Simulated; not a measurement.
# Ti2C3: one candidate structure, part 2 of 3

Aim: relax Ti2C3 from this start, A-type sesquioxide type (P-3m1, No. 164), and see where it ends.

DFT PBE, scalar-relativistic, plane waves, PAW. The steps go on from the part before.

## (4) The relaxation

The input, input.yaml:

```yaml
crystal:
  lattice:
    - [2.8709618791, 0.0, 0.0]
    - [-1.4354809396, 2.4863259206, 0.0]
    - [0.0, 0.0, 6.3620425386]
  atoms:
    - { symbol: Ti, position: [0.3333333333, 0.6666666667, 0.1903735628] }
    - { symbol: Ti, position: [0.6666666667, 0.3333333333, 0.8096264372] }
    - { symbol: C, position: [0.0, 0.0, 0.0] }
    - { symbol: C, position: [0.3333333333, 0.6666666667, 0.5400780309] }
    - { symbol: C, position: [0.6666666667, 0.3333333333, 0.4599219691] }
basis:
  ecutwfc: 420
kpoints:
  mp_grid: { grid: [18, 18, 6] }
hamiltonian:
  xc: pbe
scf:
  occupations: { method: gaussian, width: 0.1 }
output:
  forces: true
  stress: true
  eigenvalues: true
  write_density: true
  write_potential: true
  elf: true
  volumetric_format: npy
relax:
  adjacent_minimum: "off"
  f_tol: 0.01
  max_steps: 80
  cell: { stress_tol: 0.05 }
```

Launch:

```console
$ dft run input.yaml --threads 1 --pin off --max-ram 2560MiB --backend cpu --events-out ev --progress --plain --runs-dir out
```

Output:

```text
Warning: RAYON_NUM_THREADS=1 ignored (pool sized by the plan → 1); use --threads N
Engine: dft, x86_64-unknown-linux-gnu
Pseudopotentials: kind: paw
Pseudopotential: Ti, paw, valence charge 12, recommended cutoff 420 eV (normal), Ti.paw
Pseudopotential: C, paw, valence charge 4, recommended cutoff 420 eV (normal), C.paw
Functional definition: PBE
  parameter kappa = 0.804
  parameter beta = 0.06672455060314922
  exchange = pbe_x(kappa = kappa, mu = beta*pi^2/3)
  correlation = pbe_c(beta = beta)
Crystal: 5 atoms, lattice volume = 45.413 Å³
Basis set: ecut = 420 eV, 897 PW (Γ), exchange–correlation on 40×40×90 points (8 copies of the dense FFT grid, shifted against one another)
Bands: 23, of which v1, the nominal top of the filled ones, is band 18 counted from 1 (17 counted from 0)
Symmetry: 12 space group operations
Space group: P-3m1 (ITA 164), of the structure as read, at distance tolerance 3.6e-5 Å
k-points: 202 of 1944
Non-local potential: Ti, projectors of the file, l = 0: 3, l = 1: 2, l = 2: 3, l = 3: 1
Non-local potential: C, projectors of the file, l = 0: 2, l = 1: 2, l = 2: 1
PAW form: soft (Blöchl's): semilocal exchange-correlation on the pseudo side does not see the compensation charge
PAW one-centre angular grid: Ti, 590 points (default); XC on 64 Gauss nodes
PAW one-centre angular grid: C, 110 points (default); XC on 64 Gauss nodes
Initial density: superposition of atomic densities (neutral atoms: chi_scale 0, normalization atom), corrected by the library's trained network
Initial wavefunctions: pseudopotential atomic-orbital guess
Functional: x = pbe(κ = 0.804, μ = 0.2195149727645171), c = pbe(β = 0.06672455060314922)
SCF iter   1: F=—  HF=-5753.239221 eV  |F-HF|=—  |Δ(HF+E_count)|=         —  Δρ=1.32e-2  dr2=2.14e-1  ethr=1.77e-3  ⟨swp⟩=4.5  Hψ=19131  notcnv=0
preconditioner: auto → Kerker (q_TF=auto, 2.625 Å⁻¹)  [metal: Δε(μ)=0.028 eV  Ē_g=8.328 eV  σ=0.100 eV  W_gap=0.15  n_scr=10 (ndim 8)  ℏωp=24.6 eV  f_vac=0.000  D(μ)=0.66/eV (n_scr^D=2)]
SCF iter   2: F=—  HF=-5753.211805 eV  |F-HF|=—  |Δ(HF+E_count)|=   2.74e-2  Δρ=6.74e-3  dr2=8.01e-2  ethr=5.95e-4  ⟨swp⟩=2.0  Hψ=7099  notcnv=0  defer=139
SCF iter   3: F=—  HF=-5753.197778 eV  |F-HF|=—  |Δ(HF+E_count)|=   1.40e-2  Δρ=2.21e-3  dr2=8.32e-3  ethr=2.22e-4  ⟨swp⟩=2.0  Hψ=5946  notcnv=0  defer=139
SCF iter   4: F=—  HF=-5753.196160 eV  |F-HF|=—  |Δ(HF+E_count)|=   1.62e-3  Δρ=8.10e-4  dr2=6.21e-4  ethr=2.31e-5  ⟨swp⟩=1.2  Hψ=6212  notcnv=0  defer=126
SCF iter   5: F=—  HF=-5753.196048 eV  |F-HF|=—  |Δ(HF+E_count)|=   1.13e-4  Δρ=2.25e-4  dr2=3.00e-5  ethr=1.72e-6  ⟨swp⟩=2.1  Hψ=5907  notcnv=0  defer=125
SCF iter   6: F=—  HF=-5753.196033 eV  |F-HF|=—  |Δ(HF+E_count)|=   1.50e-5  Δρ=6.79e-5  dr2=3.08e-6  ethr=8.33e-8  ⟨swp⟩=2.5  Hψ=7050  notcnv=0  defer=125
SCF iter   7: F=—  HF=-5753.196033 eV  |F-HF|=—  |Δ(HF+E_count)|=   7.64e-8  Δρ=1.82e-5  dr2=1.49e-7  ethr=8.56e-9  ⟨swp⟩=2.2  Hψ=7183  notcnv=0  defer=125
SCF iter   8: F=-5753.196033 eV  HF=-5753.196033 eV  |F-HF|=2.91e-9  |Δ(HF+E_count)|=   2.01e-8  Δρ=3.79e-6  dr2=8.93e-9  ethr=2.78e-10  ⟨swp⟩=10.2  Hψ=26837  notcnv=0
SCF 1 converged in 8 iterations: F = -5753.196033 eV  dr2 = 8.93e-9
relax step   1: F+E_penalty+E_count = -5753.19603292 eV  Δ(F+E_penalty+E_count) = +0.000e0 eV  max|allowed force component| = 1.724e-1 eV/Å  Δτ_max = 0.0000 Å  P = -0.112 GPa  Ω = 45.413 Å³  (8 SCF iters, dr2 threshold 1.00e-7 eV, accepted)
Crystal: 5 atoms, lattice volume = 45.302 Å³
Initial density: handed on by an earlier stage of this run
Initial wavefunctions: those handed on with the density
iter 1 solved again at ethr=1.33e-5 eV; its pass at ethr=3.10e-3 eV (dr2=4.80e-3 eV) is discarded
SCF iter   1: F=—  HF=-5753.198805 eV  |F-HF|=—  |Δ(HF+E_count)|=         —  Δρ=1.74e-3  dr2=4.48e-3  ethr=1.33e-5  ⟨swp⟩=1.1  Hψ=23046  notcnv=0
preconditioner: auto → Kerker (q_TF=auto, 2.626 Å⁻¹)  [metal: Δε(μ)=0.026 eV  Ē_g=8.495 eV  σ=0.100 eV  W_gap=0.15  n_scr=10 (ndim 8)  ℏωp=24.7 eV  f_vac=0.000  D(μ)=0.63/eV (n_scr^D=2)]
SCF iter   2: F=—  HF=-5753.198309 eV  |F-HF|=—  |Δ(HF+E_count)|=   4.96e-4  Δρ=8.97e-4  dr2=1.60e-3  ethr=1.24e-5  ⟨swp⟩=1.1  Hψ=4659  notcnv=0
SCF iter   3: F=—  HF=-5753.198017 eV  |F-HF|=—  |Δ(HF+E_count)|=   2.92e-4  Δρ=2.43e-4  dr2=1.16e-4  ethr=4.45e-6  ⟨swp⟩=2.0  Hψ=5489  notcnv=0
SCF iter   4: F=—  HF=-5753.197970 eV  |F-HF|=—  |Δ(HF+E_count)|=   4.73e-5  Δρ=9.71e-5  dr2=8.70e-6  ethr=3.21e-7  ⟨swp⟩=2.0  Hψ=5764  notcnv=0
SCF iter   5: F=—  HF=-5753.197968 eV  |F-HF|=—  |Δ(HF+E_count)|=   1.87e-6  Δρ=3.08e-5  dr2=5.43e-7  ethr=2.42e-8  ⟨swp⟩=2.2  Hψ=6328  notcnv=0
SCF iter   6: F=-5753.197968 eV  HF=-5753.197968 eV  |F-HF|=3.49e-8  |Δ(HF+E_count)|=   2.63e-8  Δρ=9.12e-6  dr2=7.40e-8  ethr=1.39e-9  ⟨swp⟩=8.7  Hψ=30184  notcnv=0
SCF 2 converged in 6 iterations: F = -5753.197968 eV  dr2 = 7.40e-8
relax step   2: F+E_penalty+E_count = -5753.19796783 eV  Δ(F+E_penalty+E_count) = -1.935e-3 eV  max|allowed force component| = 2.000e-2 eV/Å  Δτ_max = 0.0063 Å  P = +0.150 GPa  Ω = 45.302 Å³  energy of the carried Pulay correction = +2.549e-4 eV  (6 SCF iters, dr2 threshold 5.00e-7 eV, accepted)
Crystal: 5 atoms, lattice volume = 45.317 Å³
iter 1 solved again at ethr=8.83e-8 eV; its pass at ethr=3.10e-3 eV (dr2=3.18e-5 eV) is discarded
SCF iter   1: F=—  HF=-5753.198106 eV  |F-HF|=—  |Δ(HF+E_count)|=         —  Δρ=2.23e-4  dr2=3.07e-5  ethr=8.83e-8  ⟨swp⟩=2.0  Hψ=26221  notcnv=0
preconditioner: auto → Kerker (q_TF=auto, 2.626 Å⁻¹)  [metal: Δε(μ)=0.034 eV  Ē_g=8.489 eV  σ=0.100 eV  W_gap=0.19  n_scr=10 (ndim 8)  ℏωp=24.7 eV  f_vac=0.000  D(μ)=0.63/eV (n_scr^D=2)]
SCF iter   2: F=—  HF=-5753.198080 eV  |F-HF|=—  |Δ(HF+E_count)|=   2.60e-5  Δρ=1.19e-4  dr2=8.60e-6  ethr=8.54e-8  ⟨swp⟩=1.9  Hψ=4966  notcnv=0
SCF iter   3: F=—  HF=-5753.198078 eV  |F-HF|=—  |Δ(HF+E_count)|=   2.22e-6  Δρ=2.88e-5  dr2=6.61e-7  ethr=2.39e-8  ⟨swp⟩=2.1  Hψ=5674  notcnv=0
iter 4 did not close the SCF: its close was put off for the readings that it lacked (scf_convergence_deferred on its scf_iter line)
SCF iter   4: F=-5753.198078 eV  HF=-5753.198078 eV  |F-HF|=2.25e-8  |Δ(HF+E_count)|=   1.52e-7  Δρ=8.88e-6  dr2=4.51e-8  ethr=1.84e-9  ⟨swp⟩=2.0  Hψ=6008  notcnv=0
iter 5 did not close the SCF: its close was put off for the readings that it lacked (scf_convergence_deferred on its scf_iter line)
SCF iter   5: F=-5753.198078 eV  HF=-5753.198078 eV  |F-HF|=9.14e-10  |Δ(HF+E_count)|=   8.21e-9  Δρ=2.59e-6  dr2=2.39e-9  ethr=1.25e-10  ⟨swp⟩=2.1  Hψ=6606  notcnv=0
SCF iter   6: F=-5753.198078 eV  HF=-5753.198078 eV  |F-HF|=1.39e-10  |Δ(HF+E_count)|=  3.63e-10  Δρ=4.56e-7  dr2=1.76e-10  ethr=6.65e-12  ⟨swp⟩=4.5  Hψ=22978  notcnv=0
SCF 3 converged in 6 iterations: F = -5753.198078 eV  dr2 = 1.76e-10
relax step   3: F+E_penalty+E_count = -5753.19807778 eV  Δ(F+E_penalty+E_count) = -1.099e-4 eV  max|allowed force component| = 2.356e-2 eV/Å  Δτ_max = 0.0004 Å  P = +0.114 GPa  Ω = 45.317 Å³  energy of the carried Pulay correction = +2.204e-4 eV  (6 SCF iters, dr2 threshold 3.93e-7 eV, accepted)
Crystal: 5 atoms, lattice volume = 45.360 Å³
iter 1 solved again at ethr=4.37e-7 eV; its pass at ethr=3.10e-3 eV (dr2=1.57e-4 eV) is discarded
SCF iter   1: F=—  HF=-5753.198089 eV  |F-HF|=—  |Δ(HF+E_count)|=         —  Δρ=3.72e-4  dr2=1.55e-4  ethr=4.37e-7  ⟨swp⟩=2.2  Hψ=23872  notcnv=0
preconditioner: auto → Kerker (q_TF=auto, 2.625 Å⁻¹)  [metal: Δε(μ)=0.038 eV  Ē_g=8.482 eV  σ=0.100 eV  W_gap=0.21  n_scr=10 (ndim 8)  ℏωp=24.7 eV  f_vac=0.000  D(μ)=0.63/eV (n_scr^D=2)]
SCF iter   2: F=—  HF=-5753.198077 eV  |F-HF|=—  |Δ(HF+E_count)|=   1.22e-5  Δρ=2.12e-4  dr2=6.59e-5  ethr=4.30e-7  ⟨swp⟩=1.0  Hψ=4646  notcnv=0
SCF iter   3: F=—  HF=-5753.198034 eV  |F-HF|=—  |Δ(HF+E_count)|=   4.27e-5  Δρ=5.40e-5  dr2=6.11e-6  ethr=1.83e-7  ⟨swp⟩=2.0  Hψ=5282  notcnv=0
SCF iter   4: F=—  HF=-5753.198033 eV  |F-HF|=—  |Δ(HF+E_count)|=   1.14e-6  Δρ=2.21e-5  dr2=4.23e-7  ethr=1.70e-8  ⟨swp⟩=2.1  Hψ=5554  notcnv=0
iter 5 did not close the SCF: its close was put off for the readings that it lacked (scf_convergence_deferred on its scf_iter line)
SCF iter   5: F=-5753.198033 eV  HF=-5753.198033 eV  |F-HF|=1.45e-8  |Δ(HF+E_count)|=   6.58e-8  Δρ=7.80e-6  dr2=2.61e-8  ethr=1.18e-9  ⟨swp⟩=2.4  Hψ=6734  notcnv=0
SCF iter   6: F=-5753.198033 eV  HF=-5753.198033 eV  |F-HF|=5.71e-10  |Δ(HF+E_count)|=   4.23e-9  Δρ=2.02e-6  dr2=1.83e-9  ethr=7.25e-11  ⟨swp⟩=5.3  Hψ=25160  notcnv=0
SCF 4 converged in 6 iterations: F = -5753.198033 eV  dr2 = 1.83e-9
relax step   4: F+E_penalty+E_count = -5753.19803320 eV  Δ(F+E_penalty+E_count) = +4.458e-5 eV  max|allowed force component| = 1.449e-2 eV/Å  Δτ_max = 0.0021 Å  P = -0.131 GPa  Ω = 45.360 Å³  energy of the carried Pulay correction = +1.232e-4 eV  (6 SCF iters, dr2 threshold 9.78e-8 eV, accepted)
Crystal: 5 atoms, lattice volume = 45.337 Å³
iter 1 solved again at ethr=2.09e-8 eV; its pass at ethr=3.10e-3 eV (dr2=7.53e-6 eV) is discarded
SCF iter   1: F=—  HF=-5753.198128 eV  |F-HF|=—  |Δ(HF+E_count)|=         —  Δρ=1.18e-4  dr2=7.16e-6  ethr=2.09e-8  ⟨swp⟩=2.5  Hψ=25059  notcnv=0
preconditioner: auto → Kerker (q_TF=auto, 2.625 Å⁻¹)  [metal: Δε(μ)=0.039 eV  Ē_g=8.484 eV  σ=0.100 eV  W_gap=0.22  n_scr=10 (ndim 8)  ℏωp=24.7 eV  f_vac=0.000  D(μ)=0.63/eV (n_scr^D=2)]
SCF iter   2: F=—  HF=-5753.198105 eV  |F-HF|=—  |Δ(HF+E_count)|=   2.26e-5  Δρ=6.51e-5  dr2=2.73e-6  ethr=1.99e-8  ⟨swp⟩=1.3  Hψ=4891  notcnv=0
SCF iter   3: F=—  HF=-5753.198105 eV  |F-HF|=—  |Δ(HF+E_count)|=   6.42e-7  Δρ=1.54e-5  dr2=3.60e-7  ethr=7.58e-9  ⟨swp⟩=2.5  Hψ=6219  notcnv=0
iter 4 did not close the SCF: its close was put off for the readings that it lacked (scf_convergence_deferred on its scf_iter line)
SCF iter   4: F=-5753.198105 eV  HF=-5753.198105 eV  |F-HF|=3.93e-8  |Δ(HF+E_count)|=   5.25e-8  Δρ=6.17e-6  dr2=5.37e-8  ethr=1.00e-9  ⟨swp⟩=2.1  Hψ=5468  notcnv=0
iter 5 did not close the SCF: its close was put off for the readings that it lacked (scf_convergence_deferred on its scf_iter line)
SCF iter   5: F=-5753.198105 eV  HF=-5753.198105 eV  |F-HF|=1.73e-9  |Δ(HF+E_count)|=   5.70e-9  Δρ=1.93e-6  dr2=2.45e-9  ethr=1.49e-10  ⟨swp⟩=2.1  Hψ=5983  notcnv=0
SCF iter   6: F=-5753.198105 eV  HF=-5753.198105 eV  |F-HF|=9.46e-11  |Δ(HF+E_count)|=  4.03e-10  Δρ=5.13e-7  dr2=1.44e-10  ethr=6.80e-12  ⟨swp⟩=4.6  Hψ=23212  notcnv=0
SCF 5 converged in 6 iterations: F = -5753.198105 eV  dr2 = 1.44e-10
relax step   5: F+E_penalty+E_count = -5753.19810474 eV  Δ(F+E_penalty+E_count) = -7.154e-5 eV  max|allowed force component| = 1.791e-4 eV/Å  Δτ_max = 0.0006 Å  P = -0.002 GPa  Ω = 45.337 Å³  energy of the carried Pulay correction = +1.743e-4 eV  (6 SCF iters, dr2 threshold 1.04e-7 eV, accepted)
Initial wavefunctions: pseudopotential atomic-orbital guess (no wavefunctions were taken with the density)
iter 1 solved again at ethr=3.34e-9 eV; its pass at ethr=3.10e-3 eV (dr2=1.20e-6 eV) is discarded
SCF iter   1: F=—  HF=-5753.197964 eV  |F-HF|=—  |Δ(HF+E_count)|=         —  Δρ=9.92e-6  dr2=6.35e-9  ethr=3.34e-9  ⟨swp⟩=3.4  Hψ=33088  notcnv=0
SCF iter   2: F=—  HF=-5753.197943 eV  |F-HF|=—  |Δ(HF+E_count)|=   2.14e-5  Δρ=5.27e-6  dr2=1.78e-9  ethr=1.77e-11  ⟨swp⟩=2.4  Hψ=8472  notcnv=0
SCF iter   3: F=—  HF=-5753.197943 eV  |F-HF|=—  |Δ(HF+E_count)|=   4.77e-9  Δρ=1.20e-6  dr2=1.01e-10  ethr=4.95e-12  ⟨swp⟩=2.0  Hψ=6567  notcnv=0
iter 4 did not close the SCF: its close was put off for the readings that it lacked (scf_convergence_deferred on its scf_iter line)
SCF iter   4: F=-5753.197943 eV  HF=-5753.197943 eV  |F-HF|=9.09e-12  |Δ(HF+E_count)|=  2.59e-10  Δρ=2.32e-7  dr2=6.01e-12  ethr=1.00e-12  ⟨swp⟩=1.9  Hψ=5952  notcnv=0
iter 5 did not close the SCF: its close was put off for the readings that it lacked (scf_convergence_deferred on its scf_iter line)
SCF iter   5: F=-5753.197943 eV  HF=-5753.197943 eV  |F-HF|=1.82e-12  |Δ(HF+E_count)|=  6.37e-12  Δρ=9.54e-8  dr2=1.42e-12  ethr=1.00e-12  ⟨swp⟩=1.0  Hψ=4646  notcnv=0
iter 6 did not close the SCF: its close was put off for the readings that it lacked (scf_convergence_deferred on its scf_iter line)
SCF iter   6: F=-5753.197943 eV  HF=-5753.197943 eV  |F-HF|=1.82e-12  |Δ(HF+E_count)|=  4.55e-12  Δρ=2.78e-8  dr2=1.38e-13  ethr=1.00e-12  ⟨swp⟩=1.0  Hψ=4646  notcnv=0
iter 7 did not close the SCF: its close was put off for the readings that it lacked (scf_convergence_deferred on its scf_iter line)
SCF iter   7: F=-5753.197943 eV  HF=-5753.197943 eV  |F-HF|=1.82e-12  |Δ(HF+E_count)|=    0.00e0  Δρ=6.43e-9  dr2=2.78e-14  ethr=1.00e-12  ⟨swp⟩=1.0  Hψ=4646  notcnv=0
SCF iter   8: F=-5753.197943 eV  HF=-5753.197943 eV  |F-HF|=9.09e-13  |Δ(HF+E_count)|=  1.82e-12  Δρ=3.51e-9  dr2=2.61e-15  ethr=1.00e-12  ⟨swp⟩=2.6  Hψ=13537  notcnv=0
SCF 6 converged in 8 iterations: F = -5753.197943 eV  dr2 = 2.61e-15
relax step   6: F+E_penalty+E_count = -5753.19794289 eV  Δ(F+E_penalty+E_count) = +1.619e-4 eV  max|allowed force component| = 1.706e-4 eV/Å  Δτ_max = 0.0000 Å  P = -0.006 GPa  Ω = 45.337 Å³  stress off target by 3.03e-2 GPa  SCF on the basis re-selected at this cell (its energy is not comparable with the rows above)  (8 SCF iters)
basis re-selected at this cell: Δ(F+E_penalty+E_count) = +1.619e-4 eV, ΔP = -0.005 GPa vs the last step (what re-selecting the basis moved, of the pressure what is left beyond the Pulay correction that the steps carried, after the strain that the cell walked since its last selection, with what the two solves' SCF thresholds leave and, on support functions, any second-order correction that the steps lacked; it is no measure of the basis error at this ecutwfc). This SCF's stress stands 3.03e-2 GPa from its target on what of the cell is left free (relax.cell.stress_tol is 5.00e-2 GPa) and its largest allowed force component is 1.71e-4 eV/Å (relax.f_tol is 1.00e-2 eV/Å): within both
SCF converged after 8 iterations
Free energy (F): -5753.197943 eV
Harris-Foulkes:  -5753.197943 eV  (|F-HF|=9.09e-13)
Internal energy: -5753.194798 eV  (E = F + TS)
E sigma→0 (E₀):  -5753.196371 eV
Entropy (-TS):   -0.003144 eV (-0.629 meV/atom)
Fermi energy:    16.002846 eV
--- Per-component energies (eV) ---
  E_band       = -179.220359
  E_kinetic    = 817.416744
  E_local      = -1715.447310  (includes V_loc(G=0)·N_el)
  E_nonlocal   = 91.970860
  E_hartree    = 707.542045
  E_xc         = -342.936068
  E_vxc        = -428.033520  (∫ρ·V_xc dr)
  E_paw        = -2391.564971  (= ΣΔE_a)
  E_vpaw       = -360.211455  (= ΣTr[D̂ρ^β])
  E_aug_tail   = 0.000233  (compensation charges beyond the density's cutoff)
  E_ewald      = -2920.176331
  E_smearing   = -0.003144  (= −TS)
  E_closure    = -0.000000  (closes the sum)
  Σ components = -5753.197943   (vs F -5753.197943, Δ=0.00e0)
--- Forces (eV/Å), atoms counted from 1 ---
  atom   1  Ti     0.00000000    -0.00000000    -0.00017064
  atom   2  Ti    -0.00000000     0.00000000     0.00017064
  atom   3  C     -0.00000000     0.00000000     0.00000000
  atom   4  C     -0.00000000     0.00000000     0.00014424
  atom   5  C      0.00000000    -0.00000000    -0.00014424
  max |Σ_I F_I| component: 2.71e-20 eV/Å
--- Stress (GPa, compression-positive) ---
       -0.024572      -0.000000      -0.000000
        0.000000      -0.024572      -0.000000
       -0.000000      -0.000000       0.030289
  P = ⅓ Tr σ = -0.0063 GPa (-0.063 kbar)
--- Band table (eV; the first three rows and the last of 202) ---
  k-point 0: bands = ["-40.8766", "-40.8135", "-17.5247", "-17.0922", "-16.8221", "-16.8221", "-16.7914", "-16.7914", "-1.9746", "4.1685", "7.2597", "11.3656", "11.9004", "11.9004", "13.5403", "13.5403", "13.5895", "16.5358", "16.5358", "16.8389", "17.7892", "17.7892", "18.1954"]
  k-point 1: bands = ["-40.8764", "-40.8137", "-17.5175", "-17.1002", "-16.8219", "-16.8219", "-16.7916", "-16.7916", "-1.9575", "4.0475", "7.5011", "11.0282", "11.8619", "11.8619", "13.6440", "13.6440", "13.8389", "16.4369", "16.4369", "16.8867", "17.8920", "17.8920", "18.0192"]
  k-point 2: bands = ["-40.8761", "-40.8140", "-17.5022", "-17.1170", "-16.8214", "-16.8214", "-16.7921", "-16.7921", "-1.9226", "3.8330", "8.0444", "10.3690", "11.7941", "11.7941", "13.8601", "13.8601", "14.2338", "16.2467", "16.2467", "17.0022", "17.6696", "17.6696", "18.1503"]
  k-point 201: bands = ["-40.7253", "-40.7253", "-17.3551", "-17.3248", "-17.3248", "-17.2255", "-17.0805", "-17.0805", "3.0212", "3.0212", "5.8941", "6.8137", "11.1773", "11.1773", "11.6698", "11.6698", "12.4984", "14.9068", "17.8170", "17.8792", "17.8792", "18.8620", "18.8620"]
--- Relaxed structure (5 steps of the walk, 5 accepted, 1 SCFs on fresh bases) ---
  F+E_penalty+E_count = -5753.19794289 eV   max|allowed force component| = 1.706e-4 eV/Å   (the final SCF, on the basis selected at the relaxed cell)
  cell:  # Å, volume = 45.3375 Å³
    - [2.867632200342279, 2.88340713391738e-11, -5.396153580253555e-31]
    - [-1.4338161001961105, 2.4834423341922633, 4.669458764324807e-20]
    - [-2.39804798203836e-30, 1.1948270757499298e-19, 6.366192482645507]
  atoms:
    - { symbol: Ti, position: [0.3333333333333333, 0.6666666666666667, 0.19136357931591394] }
    - { symbol: Ti, position: [0.6666666666666665, 0.33333333333333337, 0.8086364206840858] }
    - { symbol: C, position: [1.7238682159554646e-34, -2.194724941094048e-35, -3.4083461904172955e-21] }
    - { symbol: C, position: [0.3333333333333333, 0.6666666666666667, 0.540913188740472] }
    - { symbol: C, position: [0.6666666666666665, 0.33333333333333337, 0.45908681125952777] }
```

Wall time 2.3 min (1 thread of Intel Xeon Platinum 8259CL at 2.50GHz (Skylake/Cascade Lake), shared host); peak memory 0.5 GiB.

Step by step:

| step | E - E(step 1) (eV/cell) | largest force component (eV/Å) | pressure (GPa) | volume (Å³) |
| --- | --- | --- | --- | --- |
| 1 | 0.0000 | 0.1724 | -0.11 | 45.41 |
| 2 | -0.0019 | 0.0200 | 0.15 | 45.30 |
| 3 | -0.0020 | 0.0236 | 0.11 | 45.32 |
| 4 | -0.0020 | 0.0145 | -0.13 | 45.36 |
| 5 | -0.0021 | 0.0002 | 0.00 | 45.34 |
| 6 | -0.0019 | 0.0002 | -0.01 | 45.34 |

Step 1 is the start. Step 6 repeats the geometry before it on a plane-wave basis chosen anew for that cell, so its energy need not be comparable with the rows above.

|  | before | after | change |
| --- | --- | --- | --- |
| a (Å) | 2.871 | 2.868 | -0.1 % |
| b (Å) | 2.871 | 2.868 | -0.1 % |
| c (Å) | 6.362 | 6.366 | +0.1 % |
| volume (Å³/atom) | 9.08 | 9.07 | -0.2 % |
| shortest distance (Å) | 1.734 | 1.736 | +0.1 % |
| space group (0.01 Å) | P-3m1 | P-3m1 | same |

The run keeps the 12 symmetry operations of the start, so it could not have lowered the symmetry.

Density in a lattice plane of the grid's cell (edges 2.87 and 6.37 Å, at 0.333 of the third edge), which holds Ti and C.

Values in e/Å³, 12 rows by 6 columns:
```
0.44 0.48 0.43 1.02 2.39 1.02
0.45 0.27 0.45 5.17 9.77 5.15
0.33 0.20 0.33 3.53 7.75 3.51
0.25 0.26 0.25 0.41 0.76 0.41
0.42 0.43 0.42 0.54 0.71 0.54
0.57 0.45 0.57 1.21 1.70 1.21
0.42 0.26 0.42 1.18 1.88 1.18
0.25 0.19 0.25 0.52 0.79 0.52
0.33 0.52 0.33 0.23 0.24 0.23
0.45 0.83 0.45 0.20 0.16 0.20
0.43 0.61 0.43 0.24 0.18 0.24
0.51 0.69 0.51 0.29 0.22 0.29
```
Columns run along the first of these edges and rows up along the second, over one cell in 6 and 12 even steps from the bottom left corner. Atoms in the plane (fractional): Ti at (0.67, 0.81), C at (0.67, 0.46).

ELF in the same plane.

Ten even steps from '0' (0.08) to '9' (0.90):
```
5786201101
2563136651
0231363254
1110460055
0110265464
0231024531
2453100100
4555445544
6555677777
6546762257
6435750047
4213787787
2001589996
0000168873
0110014420
0221001210
0111001110
2222221122
5565431124
7887520014
```
Columns run along the first of these edges and rows up along the second, over one cell in 10 and 20 even steps from the bottom left corner. Atoms in the plane (fractional): Ti at (0.67, 0.81), C at (0.67, 0.46).

Both are smooth fields of the valence electrons: close to the nuclei they are not physical.

Outside the cores ELF peaks at 0.90 beside C, off the lines to its neighbours, 0.7 Å from C; 0.87 on the C–C line, 0.9 Å from C; 0.80 in the shell around C, 0.7 Å from C.

(Part 2 of 3 ends here.)
